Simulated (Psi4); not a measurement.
**PBE/3-21G (sweep point 2) run of C2H7Ga (SMILES [CH3][GaH][CH3])**

What is the vertical electron affinity of C2H7Ga at PBE/3-21G (sweep point 2)? 

The calculation is run with Psi4 1.11.

5 further runs of the same task are left out: 5 that didn't finish.

**1. The molecule**

C2H7Ga has 10 atoms, charge 0, and is taken as a singlet. SMILES: `[CH3][GaH][CH3]`. Geometry: relaxed at PBE0-D4/def2-TZVP.

Bond lengths: C1–Ga2 1.971 Å, Ga2–C3 1.971 Å, C1–H4 1.096 Å, C1–H5 1.091 Å, C1–H6 1.092 Å, Ga2–H7 1.579 Å, C3–H8 1.096 Å, C3–H9 1.091 Å, C3–H10 1.092 Å. Some angles: C1–Ga2–C3 120.1°, C1–Ga2–H7 120.0°, C3–Ga2–H7 119.9°, Ga2–C1–H4 109.0°, Ga2–C1–H5 112.5°, Ga2–C1–H6 111.5°, Ga2–C3–H8 109.0°, Ga2–C3–H9 112.5°, Ga2–C3–H10 111.5°, H4–C1–H5 107.5°.

**2. The energy at PBE/3-21G (sweep point 2)**

Input file c2h7ga.in:

```
memory 1600 mb

molecule molecule1 {
  0 1
  C     -1.063400     1.142800    -0.711800
  Ga     0.649000     0.266100    -0.281300
  C      0.681500    -1.321500     0.886900
  H     -1.533700     0.614200    -1.548200
  H     -0.935400     2.183800    -1.011500
  H     -1.759700     1.095200     0.128600
  H      1.997300     0.836500    -0.872600
  H      0.687700    -0.994000     1.932300
  H      1.569300    -1.935900     0.730500
  H     -0.209600    -1.938300     0.750100
  symmetry c1
}

set globals {
  basis                3-21G
  reference            rks
  puream               true
  scf_type             pk
  dft_radial_points    99
  dft_spherical_points 590
}

energy('pbe')
```

Started as:

```console
$ psi4 c2h7ga.in c2h7ga.out -n 1
```

c2h7ga.out:

```text
[...]
  Running in c1 symmetry.
[...]
  Nuclear repulsion =  182.323157259861858
[...]
  Multiplicity = 1
[...]
  Nalpha       = 25
  Nbeta        = 25
[...]
    Number of basis functions: 54
[...]
   @RKS iter   1: -1994.32416157945568   -3.10383e+00   1.76773e-02 DIIS/ADIIS
[...]
   @RKS iter   8: -1994.96655090961349   -1.95309e-08   5.71416e-07 DIIS
[...]
    Orbital Energies [Eh]
    ---------------------
    Doubly Occupied:
       1A   -368.493411     2A    -45.088795     3A    -39.839269
       4A    -39.837803     5A    -39.837038     6A     -9.805521
       7A     -9.805496     8A     -5.171589     9A     -3.481939
      10A     -3.472802    11A     -3.472621    12A     -0.621139
      13A     -0.614337    14A     -0.578819    15A     -0.574205
      16A     -0.571356    17A     -0.571153    18A     -0.563784
      19A     -0.362545    20A     -0.346229    21A     -0.345373
      22A     -0.337244    23A     -0.336551    24A     -0.232167
      25A     -0.224005
[...]
  @RKS Final Energy: -1994.96655090961349
   => Energetics <=
    Nuclear Repulsion Energy =            182.3231572598618584
    One-Electron Energy =               -3143.6688771724402613
    Two-Electron Energy =                1054.3620275241319177
    DFT Exchange-Correlation Energy =     -87.9828585211671879
    Empirical Dispersion Energy =           0.0000000000000000
    VV10 Nonlocal Energy =                  0.0000000000000000
    Total Energy =                      -1994.9665509096134883
[...]
 Multipole Moments:
 ------------------------------------------------------------------------------------
     Multipole            Electronic (a.u.)      Nuclear  (a.u.)        Total (a.u.)
 ------------------------------------------------------------------------------------
 L = 1.  Multiply by 2.5417464519 to convert [e a0] to [Debye]
 Dipole X            :          4.1723881           -4.4268834           -0.2544954
 Dipole Y            :          1.7663370           -1.8741051           -0.1077681
 Dipole Z            :         -1.8343541            1.9463098            0.1119557
 Magnitude           :                                                    0.2981878
[...]
```

It took 14 s on 1 thread of Intel Xeon Platinum 8259CL at 2.50GHz (Skylake/Cascade Lake), shared host; peak memory 0.9 GiB.

**3. The doublet anion at the same level**

Input file job.dat:

```
memory 1.6 GB

molecule geom {
  -1 2
  C     -1.063400     1.142800    -0.711800
  Ga     0.649000     0.266100    -0.281300
  C      0.681500    -1.321500     0.886900
  H     -1.533700     0.614200    -1.548200
  H     -0.935400     2.183800    -1.011500
  H     -1.759700     1.095200     0.128600
  H      1.997300     0.836500    -0.872600
  H      0.687700    -0.994000     1.932300
  H      1.569300    -1.935900     0.730500
  H     -0.209600    -1.938300     0.750100
  symmetry c1
}

set {
  basis 3-21G
  reference uks
  puream true
  scf_type pk
  dft_radial_points 99
  dft_spherical_points 590
  maxiter 100
}

energy("pbe")
print_variables()
```

Started as:

```console
$ psi4 job.dat job.out -n 1
```

job.out:

```text
[...]
  Running in c1 symmetry.
[...]
  Nuclear repulsion =  182.323157259861858
[...]
  Multiplicity = 2
[...]
  Nalpha       = 26
  Nbeta        = 25
[...]
    Number of basis functions: 54
[...]
   @UKS iter   1: -1993.99357060678312   -2.77323e+00   1.93538e-02 ADIIS/DIIS
[...]
   @UKS iter   9: -1994.93407881955522   -4.73024e-08   6.51650e-07 DIIS
[...]
   @S^2 Observed:                7.520065537E-01
[...]
    Orbital Energies [Eh]
    ---------------------
    Alpha Occupied:
       1A   -368.263650     2A    -44.858905     3A    -39.608589
       4A    -39.608477     5A    -39.607831     6A     -9.618221
       7A     -9.618198     8A     -4.938580     9A     -3.243929
      10A     -3.242160    11A     -3.241841    12A     -0.428010
      13A     -0.420905    14A     -0.347872    15A     -0.343722
      16A     -0.342910    17A     -0.339318    18A     -0.336183
      19A     -0.164777    20A     -0.159095    21A     -0.156078
      22A     -0.154413    23A     -0.149494    24A     -0.028576
      25A     -0.024484    26A      0.123153
    Alpha Virtual:
[...]
  @UKS Final Energy: -1994.93407881955522
   => Energetics <=
    Nuclear Repulsion Energy =            182.3231572598618584
    One-Electron Energy =               -3154.3039628466567592
    Two-Electron Energy =                1065.2235970806405021
    DFT Exchange-Correlation Energy =     -88.1768703134008973
    Empirical Dispersion Energy =           0.0000000000000000
    VV10 Nonlocal Energy =                  0.0000000000000000
    Total Energy =                      -1994.9340788195552250
[...]
 Multipole Moments:
 ------------------------------------------------------------------------------------
     Multipole            Electronic (a.u.)      Nuclear  (a.u.)        Total (a.u.)
 ------------------------------------------------------------------------------------
 L = 1.  Multiply by 2.5417464519 to convert [e a0] to [Debye]
 Dipole X            :          3.7707773           -4.4268834           -0.6561062
 Dipole Y            :          1.5964319           -1.8741051           -0.2776732
 Dipole Z            :         -1.6572067            1.9463098            0.2891031
 Magnitude           :                                                    0.7688682
[...]
```

Wall time 21 s (1 thread of Intel Xeon Platinum 8259CL at 2.50GHz (Skylake/Cascade Lake), shared host); peak memory 0.89 GiB.

**4. Outcome**

At PBE/3-21G (sweep point 2):

```
                                         quantity           value
                     singlet C2H7Ga: total energy  -1994.96655 Eh
                    singlet C2H7Ga: dipole moment          0.76 D
                      singlet C2H7Ga: HOMO energy        -6.10 eV
                      singlet C2H7Ga: LUMO energy        -1.48 eV
                    singlet C2H7Ga: HOMO–LUMO gap         4.61 eV
                      doublet anion: total energy  -1994.93408 Eh
doublet anion: HOMO energy (highest over α and β)         3.35 eV
 doublet anion: LUMO energy (lowest over α and β)         4.51 eV
                              doublet anion: ⟨S²⟩           0.752
vertical electron affinity (to the doublet anion)       -0.884 eV
```

In words: The anion lies 0.88 eV (20.4 kcal/mol) above the neutral: the electron isn't bound at this level, and such a value depends on the basis. Without diffuse functions anions come out too high. The HOMO (doublet anion) lies at positive energy, 3.35 eV, as semi-local functionals often give for anions; only total energies tell whether the electron is bound.
